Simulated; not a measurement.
# Hf3Mo: a trial structure relaxed, part 3 of 3

Where does Hf3Mo go from the start given, BiF3 (D0_3) type (Fm-3m, No. 225)?

DFT PBE, scalar-relativistic, plane waves, PAW. Earlier steps stand in the parts before.

## 4. Full relaxation

input.yaml reads:

```yaml
crystal:
  lattice:
    - [0.0, 3.4188814037, 3.4188814037]
    - [3.4188814037, 0.0, 3.4188814037]
    - [3.4188814037, 3.4188814037, 0.0]
  atoms:
    - { symbol: Hf, position: [0.5, 0.5, 0.5] }
    - { symbol: Hf, position: [0.25, 0.25, 0.25] }
    - { symbol: Hf, position: [0.75, 0.75, 0.75] }
    - { symbol: Mo, position: [0.0, 0.0, 0.0] }
basis:
  ecutwfc: 420
kpoints:
  mp_grid: { grid: [12, 12, 12] }
hamiltonian:
  xc: pbe
scf:
  occupations: { method: gaussian, width: 0.1 }
output:
  forces: true
  stress: true
  eigenvalues: true
relax:
  adjacent_minimum: "off"
  f_tol: 0.01
  max_steps: 80
  cell: { stress_tol: 0.05 }
```

Command:

```
> dft run input.yaml --threads 1 --pin off --max-ram 2560MiB --backend cpu --events-out ev --progress --plain --runs-dir out
```

Log:

```text
Warning: RAYON_NUM_THREADS=1 ignored (pool sized by the plan → 1); use --threads N
Engine: dft, x86_64-unknown-linux-gnu
Pseudopotentials: kind: paw
Pseudopotential: Hf, paw, valence charge 26, recommended cutoff 420 eV (normal), Hf.paw
Pseudopotential: Mo, paw, valence charge 14, recommended cutoff 420 eV (normal), Mo.paw
Functional definition: PBE
  parameter kappa = 0.804
  parameter beta = 0.06672455060314922
  exchange = pbe_x(kappa = kappa, mu = beta*pi^2/3)
  correlation = pbe_c(beta = beta)
Crystal: 4 atoms, lattice volume = 79.925 Å³
Basis set: ecut = 420 eV, 1471 PW (Γ), exchange–correlation on 72×72×72 points (8 copies of the dense FFT grid, shifted against one another)
Bands: 56, of which v1, the nominal top of the filled ones, is band 46 counted from 1 (45 counted from 0)
Symmetry: 48 space group operations
Space group: Fm-3m (ITA 225), of the structure as read, at distance tolerance 4.3e-5 Å
k-points: 72 of 1728
Non-local potential: Hf, projectors of the file, l = 0: 3, l = 1: 2, l = 2: 2, l = 3: 3
Non-local potential: Mo, projectors of the file, l = 0: 3, l = 1: 2, l = 2: 2, l = 3: 1
PAW form: soft (Blöchl's): semilocal exchange-correlation on the pseudo side does not see the compensation charge
PAW one-centre angular grid: Hf, 590 points (default); XC on 64 Gauss nodes
PAW one-centre angular grid: Mo, 590 points (default); XC on 64 Gauss nodes
Initial density: superposition of atomic densities (neutral atoms: chi_scale 0, normalization atom), corrected by the library's trained network
Initial wavefunctions: pseudopotential atomic-orbital guess
Functional: x = pbe(κ = 0.804, μ = 0.2195149727645171), c = pbe(β = 0.06672455060314922)
SCF iter   1: F=—  HF=-52119.577646 eV  |F-HF|=—  |Δ(HF+E_count)|=         —  Δρ=4.49e-3  dr2=2.33e-2  ethr=1.77e-3  ⟨swp⟩=5.0  Hψ=11956  notcnv=0  defer=18
preconditioner: auto → Kerker (q_TF=auto, 2.793 Å⁻¹)  [metal: Δε(μ)=0.011 eV  Ē_g=17.662 eV  σ=0.100 eV  W_gap=0.06  n_scr=26 (ndim 8)  ℏωp=38.1 eV  f_vac=0.000  D(μ)=5.81/eV (n_scr^D=58)]
SCF iter   2: F=—  HF=-52119.575907 eV  |F-HF|=—  |Δ(HF+E_count)|=   1.74e-3  Δρ=2.55e-3  dr2=7.78e-3  ethr=2.53e-5  ⟨swp⟩=2.0  Hψ=5273  notcnv=0  defer=27
SCF iter   3: F=—  HF=-52119.574521 eV  |F-HF|=—  |Δ(HF+E_count)|=   1.39e-3  Δρ=4.04e-4  dr2=2.75e-4  ethr=8.46e-6  ⟨swp⟩=2.0  Hψ=6039  notcnv=0  defer=27
SCF iter   4: F=—  HF=-52119.574398 eV  |F-HF|=—  |Δ(HF+E_count)|=   1.22e-4  Δρ=2.51e-4  dr2=3.81e-5  ethr=2.99e-7  ⟨swp⟩=2.6  Hψ=7293  notcnv=0  defer=27
SCF iter   5: F=—  HF=-52119.574402 eV  |F-HF|=—  |Δ(HF+E_count)|=   3.38e-6  Δρ=8.03e-5  dr2=3.19e-6  ethr=4.14e-8  ⟨swp⟩=2.2  Hψ=7044  notcnv=0  defer=27
SCF iter   6: F=—  HF=-52119.574401 eV  |F-HF|=—  |Δ(HF+E_count)|=   6.59e-7  Δρ=1.78e-5  dr2=2.09e-7  ethr=3.47e-9  ⟨swp⟩=2.0  Hψ=6136  notcnv=0  defer=27
SCF iter   7: F=-52119.574401 eV  HF=-52119.574401 eV  |F-HF|=6.55e-8  |Δ(HF+E_count)|=   1.34e-8  Δρ=5.42e-6  dr2=2.42e-8  ethr=1.09e-10  ⟨swp⟩=10.4  Hψ=20921  notcnv=0
SCF 1 converged in 7 iterations: F = -52119.574401 eV  dr2 = 2.42e-8
relax step   1: F+E_penalty+E_count = -52119.57440099 eV  Δ(F+E_penalty+E_count) = +0.000e0 eV  max|allowed force component| = 2.891e-18 eV/Å  Δτ_max = 0.0000 Å  P = +0.959 GPa  Ω = 79.925 Å³  (7 SCF iters, dr2 threshold 1.00e-7 eV, accepted)
Crystal: 4 atoms, lattice volume = 81.735 Å³
Basis set: ecut = 420 eV, 1639 PW (Γ), exchange–correlation on 72×72×72 points (8 copies of the dense FFT grid, shifted against one another)
Initial density: handed on by an earlier stage of this run
Initial wavefunctions: those handed on with the density
iter 1 solved again at ethr=7.34e-5 eV; its pass at ethr=3.10e-3 eV (dr2=6.75e-2 eV) is discarded
SCF iter   1: F=—  HF=-52119.575026 eV  |F-HF|=—  |Δ(HF+E_count)|=         —  Δρ=5.36e-3  dr2=6.96e-2  ethr=7.34e-5  ⟨swp⟩=1.1  Hψ=14977  notcnv=0
preconditioner: auto → Kerker (q_TF=auto, 2.783 Å⁻¹)  [metal: Δε(μ)=0.012 eV  Ē_g=17.634 eV  σ=0.100 eV  W_gap=0.07  n_scr=26 (ndim 8)  ℏωp=37.6 eV  f_vac=0.000  D(μ)=5.94/eV (n_scr^D=58)]
SCF iter   2: F=—  HF=-52119.570389 eV  |F-HF|=—  |Δ(HF+E_count)|=   4.64e-3  Δρ=2.83e-3  dr2=1.95e-2  ethr=7.34e-5  ⟨swp⟩=1.0  Hψ=4032  notcnv=0
SCF iter   3: F=—  HF=-52119.568967 eV  |F-HF|=—  |Δ(HF+E_count)|=   1.42e-3  Δρ=5.69e-4  dr2=3.04e-4  ethr=2.11e-5  ⟨swp⟩=2.0  Hψ=5253  notcnv=0
SCF iter   4: F=—  HF=-52119.568604 eV  |F-HF|=—  |Δ(HF+E_count)|=   3.63e-4  Δρ=3.37e-4  dr2=7.17e-5  ethr=3.30e-7  ⟨swp⟩=2.9  Hψ=7437  notcnv=0
SCF iter   5: F=—  HF=-52119.568607 eV  |F-HF|=—  |Δ(HF+E_count)|=   3.01e-6  Δρ=1.08e-4  dr2=6.58e-6  ethr=7.79e-8  ⟨swp⟩=2.0  Hψ=7354  notcnv=0
SCF iter   6: F=—  HF=-52119.568603 eV  |F-HF|=—  |Δ(HF+E_count)|=   4.10e-6  Δρ=5.01e-5  dr2=1.36e-6  ethr=7.15e-9  ⟨swp⟩=3.0  Hψ=7761  notcnv=0
SCF iter   7: F=—  HF=-52119.568601 eV  |F-HF|=—  |Δ(HF+E_count)|=   2.04e-6  Δρ=1.62e-5  dr2=1.90e-7  ethr=4.35e-10  ⟨swp⟩=6.9  Hψ=18987  notcnv=0
SCF iter   8: F=-52119.568601 eV  HF=-52119.568601 eV  |F-HF|=3.67e-8  |Δ(HF+E_count)|=   2.90e-7  Δρ=3.65e-6  dr2=7.97e-9  ethr=2.07e-10  ⟨swp⟩=5.2  Hψ=15863  notcnv=0
SCF 2 converged in 8 iterations: F = -52119.568601 eV  dr2 = 7.97e-9
relax step   2: F+E_penalty+E_count = -52119.56860087 eV  Δ(F+E_penalty+E_count) = +5.800e-3 eV  max|allowed force component| = 1.446e-17 eV/Å  Δτ_max = 0.0000 Å  P = -1.856 GPa  Ω = 81.735 Å³  energy of the carried Pulay correction = -4.551e-4 eV  (8 SCF iters, dr2 threshold 4.00e-7 eV, rejected (line search))
Crystal: 4 atoms, lattice volume = 80.532 Å³
Basis set: ecut = 420 eV, 1591 PW (Γ), exchange–correlation on 72×72×72 points (8 copies of the dense FFT grid, shifted against one another)
iter 1 solved again at ethr=3.26e-5 eV; its pass at ethr=3.10e-3 eV (dr2=3.00e-2 eV) is discarded
SCF iter   1: F=—  HF=-52119.578637 eV  |F-HF|=—  |Δ(HF+E_count)|=         —  Δρ=3.49e-3  dr2=2.89e-2  ethr=3.26e-5  ⟨swp⟩=1.2  Hψ=15736  notcnv=0
preconditioner: auto → Kerker (q_TF=auto, 2.790 Å⁻¹)  [metal: Δε(μ)=0.011 eV  Ē_g=17.656 eV  σ=0.100 eV  W_gap=0.06  n_scr=26 (ndim 8)  ℏωp=37.9 eV  f_vac=0.000  D(μ)=6.06/eV (n_scr^D=64)]
SCF iter   2: F=—  HF=-52119.576771 eV  |F-HF|=—  |Δ(HF+E_count)|=   1.87e-3  Δρ=1.86e-3  dr2=8.30e-3  ethr=3.14e-5  ⟨swp⟩=1.0  Hψ=4032  notcnv=0
SCF iter   3: F=—  HF=-52119.576019 eV  |F-HF|=—  |Δ(HF+E_count)|=   7.52e-4  Δρ=2.45e-4  dr2=4.52e-5  ethr=9.02e-6  ⟨swp⟩=1.5  Hψ=4076  notcnv=0
SCF iter   4: F=—  HF=-52119.576023 eV  |F-HF|=—  |Δ(HF+E_count)|=   4.38e-6  Δρ=6.26e-5  dr2=3.20e-6  ethr=4.91e-8  ⟨swp⟩=2.0  Hψ=7348  notcnv=0
SCF iter   5: F=—  HF=-52119.576018 eV  |F-HF|=—  |Δ(HF+E_count)|=   4.73e-6  Δρ=4.18e-5  dr2=8.31e-7  ethr=3.48e-9  ⟨swp⟩=2.9  Hψ=7502  notcnv=0
SCF iter   6: F=—  HF=-52119.576018 eV  |F-HF|=—  |Δ(HF+E_count)|=   3.82e-7  Δρ=1.29e-5  dr2=1.07e-7  ethr=9.03e-10  ⟨swp⟩=2.0  Hψ=6618  notcnv=0
SCF iter   7: F=—  HF=-52119.576018 eV  |F-HF|=—  |Δ(HF+E_count)|=   5.37e-9  Δρ=3.32e-6  dr2=7.41e-9  ethr=1.16e-10  ⟨swp⟩=2.8  Hψ=7399  notcnv=0
SCF iter   8: F=—  HF=-52119.576018 eV  |F-HF|=—  |Δ(HF+E_count)|=  6.69e-10  Δρ=1.99e-6  dr2=2.59e-9  ethr=8.06e-12  ⟨swp⟩=3.0  Hψ=7798  notcnv=0
SCF iter   9: F=—  HF=-52119.576018 eV  |F-HF|=—  |Δ(HF+E_count)|=   3.39e-9  Δρ=4.61e-7  dr2=1.45e-10  ethr=2.81e-12  ⟨swp⟩=3.0  Hψ=7715  notcnv=0
SCF iter  10: F=-52119.576018 eV  HF=-52119.576018 eV  |F-HF|=7.28e-12  |Δ(HF+E_count)|=  5.09e-11  Δρ=8.70e-8  dr2=8.38e-12  ethr=1.00e-12  ⟨swp⟩=5.7  Hψ=17577  notcnv=0
the search or the solves at the SCF's close seem to have found levels that the self-consistency loop had missed (the run counts 1). By its estimate they hold under 1e-12 electrons; where the run keeps them, the occupations were computed again with them
SCF 3 converged in 10 iterations: F = -52119.576018 eV  dr2 = 8.38e-12
relax step   3: F+E_penalty+E_count = -52119.57601776 eV  Δ(F+E_penalty+E_count) = -1.617e-3 eV  max|allowed force component| = 1.547e-17 eV/Å  Δτ_max = 0.0000 Å  P = -0.019 GPa  Ω = 80.532 Å³  energy of the carried Pulay correction = -1.539e-4 eV  (10 SCF iters, accepted)
Initial wavefunctions: pseudopotential atomic-orbital guess (no wavefunctions were taken with the density)
iter 1 solved again at ethr=4.25e-9 eV; its pass at ethr=3.10e-3 eV (dr2=3.91e-6 eV) is discarded
SCF iter   1: F=—  HF=-52119.576171 eV  |F-HF|=—  |Δ(HF+E_count)|=         —  Δρ=5.73e-5  dr2=6.50e-8  ethr=4.25e-9  ⟨swp⟩=4.8  Hψ=28097  notcnv=0
preconditioner: auto → Kerker (q_TF=auto, 2.790 Å⁻¹)  [metal: Δε(μ)=0.014 eV  Ē_g=17.654 eV  σ=0.100 eV  W_gap=0.08  n_scr=26 (ndim 8)  ℏωp=37.9 eV  f_vac=0.000  D(μ)=5.95/eV (n_scr^D=58)]
SCF iter   2: F=—  HF=-52119.576169 eV  |F-HF|=—  |Δ(HF+E_count)|=   1.21e-6  Δρ=2.95e-5  dr2=3.10e-8  ethr=7.07e-11  ⟨swp⟩=3.0  Hψ=8278  notcnv=0
SCF iter   3: F=—  HF=-52119.576170 eV  |F-HF|=—  |Δ(HF+E_count)|=   1.03e-6  Δρ=1.62e-5  dr2=7.30e-9  ethr=3.37e-11  ⟨swp⟩=2.0  Hψ=6035  notcnv=0
SCF iter   4: F=—  HF=-52119.576171 eV  |F-HF|=—  |Δ(HF+E_count)|=   3.66e-7  Δρ=6.99e-6  dr2=1.27e-9  ethr=7.94e-12  ⟨swp⟩=2.1  Hψ=5885  notcnv=0
SCF iter   5: F=—  HF=-52119.576171 eV  |F-HF|=—  |Δ(HF+E_count)|=   7.96e-8  Δρ=1.63e-6  dr2=7.20e-11  ethr=1.38e-12  ⟨swp⟩=2.0  Hψ=6200  notcnv=0
SCF iter   6: F=-52119.576171 eV  HF=-52119.576171 eV  |F-HF|=1.09e-10  |Δ(HF+E_count)|=   4.47e-9  Δρ=2.67e-7  dr2=4.72e-12  ethr=1.00e-12  ⟨swp⟩=6.2  Hψ=18088  notcnv=0
SCF 4 converged in 6 iterations: F = -52119.576171 eV  dr2 = 4.72e-12
relax step   4: F+E_penalty+E_count = -52119.57617085 eV  Δ(F+E_penalty+E_count) = -1.531e-4 eV  max|allowed force component| = 9.541e-18 eV/Å  Δτ_max = 0.0000 Å  P = -0.019 GPa  Ω = 80.532 Å³  stress off target by 1.92e-2 GPa  SCF on the basis re-selected at this cell (its energy is not comparable with the rows above)  (6 SCF iters)
basis re-selected at this cell: Δ(F+E_penalty+E_count) = -1.531e-4 eV, ΔP = -0.000 GPa vs the last step (what re-selecting the basis moved, of the pressure what is left beyond the Pulay correction that the steps carried, after the strain that the cell walked since its last selection, with what the two solves' SCF thresholds leave and, on support functions, any second-order correction that the steps lacked; it is no measure of the basis error at this ecutwfc). This SCF's stress stands 1.92e-2 GPa from its target on what of the cell is left free (relax.cell.stress_tol is 5.00e-2 GPa) and its largest allowed force component is 9.54e-18 eV/Å (relax.f_tol is 1.00e-2 eV/Å): within both
SCF converged after 6 iterations
Free energy (F): -52119.576171 eV
Harris-Foulkes:  -52119.576171 eV  (|F-HF|=1.09e-10)
Internal energy: -52119.546418 eV  (E = F + TS)
E sigma→0 (E₀):  -52119.561295 eV
Entropy (-TS):   -0.029752 eV (-7.438 meV/atom)
Fermi energy:    20.237048 eV
--- Per-component energies (eV) ---
  E_band       = 118.410343
  E_kinetic    = 1717.334744
  E_local      = -16065.950599  (includes V_loc(G=0)·N_el)
  E_nonlocal   = -3589.071411
  E_hartree    = 7482.983768
  E_xc         = -1084.824378
  E_vxc        = -1028.963376  (∫ρ·V_xc dr)
  E_paw        = -23985.940968  (= ΣΔE_a)
  E_vpaw       = 4119.093344  (= ΣTr[D̂ρ^β])
  E_aug_tail   = 0.000023  (compensation charges beyond the density's cutoff)
  E_ewald      = -16594.077597
  E_smearing   = -0.029752  (= −TS)
  E_closure    = -0.000000  (closes the sum)
  Σ components = -52119.576171   (vs F -52119.576171, Δ=0.00e0)
--- Forces (eV/Å), atoms counted from 1 ---
  atom   1  Hf     0.00000000     0.00000000    -0.00000000
  atom   2  Hf     0.00000000    -0.00000000    -0.00000000
  atom   3  Hf     0.00000000     0.00000000     0.00000000
  atom   4  Mo     0.00000000     0.00000000     0.00000000
  max |Σ_I F_I| component: 5.78e-18 eV/Å
--- Stress (GPa, compression-positive) ---
       -0.019193      -0.000000      -0.000000
       -0.000000      -0.019193      -0.000000
       -0.000000      -0.000000      -0.019193
  P = ⅓ Tr σ = -0.0192 GPa (-0.192 kbar)
--- Band table (eV; the first three rows and the last of 72) ---
  k-point 0: bands = ["-41.2908", "-40.9980", "-40.9892", "-39.9501", "-14.0445", "-14.0445", "-14.0445", "-10.1483", "-10.1483", "-10.1483", "-9.8021", "-9.8021", "-9.8021", "-9.4649", "-9.4649", "-9.4649", "8.7164", "8.7412", "8.7412", "8.7412", "8.7538", "8.7538", "8.7538", "9.0086", "9.0130", "9.0130", "9.0130", "9.0193", "9.0193", "9.0193", "9.0263", "9.0263", "9.0263", "9.0305", "9.0305", "9.0305", "9.0345", "13.2713", "17.1290", "17.1290", "19.0682", "19.0682", "19.0682", "19.5845", "19.5845", "19.5845", "21.2813", "21.2813", "21.2813", "23.1381", "23.1381", "25.3057", "25.3057", "26.1908", "26.1908", "26.6706"]
  k-point 1: bands = ["-41.2900", "-40.9983", "-40.9896", "-39.9503", "-14.0448", "-14.0448", "-14.0445", "-10.1559", "-10.1546", "-10.1546", "-9.7942", "-9.7942", "-9.7794", "-9.4808", "-9.4660", "-9.4660", "8.7168", "8.7413", "8.7413", "8.7413", "8.7535", "8.7537", "8.7537", "9.0092", "9.0132", "9.0132", "9.0133", "9.0189", "9.0189", "9.0194", "9.0256", "9.0260", "9.0260", "9.0302", "9.0302", "9.0304", "9.0337", "13.3751", "17.1951", "17.1951", "18.8809", "19.0475", "19.0475", "19.5531", "19.6072", "19.6072", "21.2297", "21.2297", "21.3695", "23.1309", "23.1309", "25.2563", "25.2563", "25.7576", "26.0465", "26.0465"]
  k-point 2: bands = ["-41.2879", "-40.9990", "-40.9907", "-39.9509", "-14.0454", "-14.0454", "-14.0446", "-10.1708", "-10.1708", "-10.1682", "-9.7736", "-9.7736", "-9.7280", "-9.5222", "-9.4690", "-9.4690", "8.7179", "8.7414", "8.7414", "8.7414", "8.7526", "8.7534", "8.7534", "9.0109", "9.0137", "9.0137", "9.0142", "9.0181", "9.0181", "9.0198", "9.0235", "9.0250", "9.0250", "9.0293", "9.0293", "9.0299", "9.0316", "13.6778", "17.3881", "17.3881", "18.5498", "19.0154", "19.0154", "19.2979", "19.6424", "19.6424", "21.0660", "21.0660", "21.6281", "23.1308", "23.1308", "24.3120", "25.1218", "25.1218", "25.6711", "25.6711"]
  k-point 71: bands = ["-41.2750", "-41.0001", "-41.0001", "-39.9541", "-14.0534", "-14.0465", "-14.0465", "-10.3199", "-10.1676", "-10.1676", "-9.8049", "-9.6044", "-9.6039", "-9.5314", "-9.5314", "-9.4978", "8.7258", "8.7422", "8.7422", "8.7426", "8.7507", "8.7511", "8.7511", "9.0022", "9.0043", "9.0111", "9.0115", "9.0115", "9.0137", "9.0189", "9.0189", "9.0245", "9.0258", "9.0285", "9.0285", "9.0350", "9.0373", "16.8665", "16.8928", "16.8928", "17.3540", "19.5235", "19.5593", "19.8721", "19.8721", "20.0556", "20.3289", "20.3289", "20.4043", "22.3906", "22.9620", "22.9620", "23.1873", "24.8498", "25.0755", "25.5199"]
--- Relaxed structure (3 steps of the walk, 2 accepted, 1 SCFs on fresh bases) ---
  F+E_penalty+E_count = -52119.57617085 eV   max|allowed force component| = 9.541e-18 eV/Å   (the final SCF, on the basis selected at the relaxed cell)
  cell:  # Å, volume = 80.5324 Å³
    - [0.0, 3.427521174064713, 3.427521174064713]
    - [3.427521174064713, 1.2738430082238974e-35, 3.427521174064713]
    - [3.427521174064713, 3.427521174064713, 6.369215041119487e-35]
  atoms:
    - { symbol: Hf, position: [0.5, 0.5, 0.5] }
    - { symbol: Hf, position: [0.25, 0.25, 0.25] }
    - { symbol: Hf, position: [0.75, 0.75, 0.75] }
    - { symbol: Mo, position: [1.1644181428687366e-36, -1.1735867896629787e-36, -2.4755346344453475e-37] }
```

It took 63 s on 1 thread of Intel Xeon Platinum 8488C (Sapphire Rapids), shared host; peak memory 0.58 GiB.

Relaxation path:

```csv
step,E - E(step 1) (eV/cell),largest force component (eV/Å),pressure (GPa),volume (Å³)
1,0.0000,0.0000,0.96,79.92
2,0.0058,0.0000,-1.86,81.73
3,-0.0016,0.0000,-0.02,80.53
4,-0.0018,0.0000,-0.02,80.53
```

Step 1 is the start. Step 4 repeats the geometry before it on a plane-wave basis chosen anew for that cell, so its energy need not be comparable with the rows above. Step 2 was tried and not accepted.

Lengths and angles in the start's conventional setting:

|  | before | after | change |
| --- | --- | --- | --- |
| a (Å) | 6.838 | 6.855 | +0.3 % |
| b (Å) | 6.838 | 6.855 | +0.3 % |
| c (Å) | 6.838 | 6.855 | +0.3 % |
| volume (Å³/atom) | 19.98 | 20.13 | +0.8 % |
| shortest distance (Å) | 2.961 | 2.968 | +0.3 % |
| space group (0.01 Å) | Fm-3m | Fm-3m | same |

The run keeps the 48 symmetry operations of the start, so it could not have lowered the symmetry.

## 5. Results

The summary covers parts 1 to 3. Changes of volume or cell count from the first structure of part 1.

Formation energies count from the elements, computed with the same settings in runs not shown here.

```
                          quantity                                                                      value
               cell (conventional)  a = 6.855 Å, b = 6.855 Å, c = 6.855 Å, α = 90.00°, β = 90.00°, γ = 90.00°
                       space group                                                            Fm-3m (No. 225)
                            volume                                                              20.13 Å³/atom
                   gap on the mesh                                                               none (metal)
formation energy from the elements                                                             +0.137 eV/atom
```

What this shows: The space group stayed Fm-3m, and from the first guess the volume went from 20.97 to 20.13 Å³/atom. The formation energy of +0.14 eV/atom is positive, so the elements lie lower than this structure; another structure of the compound can lie lower. Spin-orbit coupling is left out for Hf.
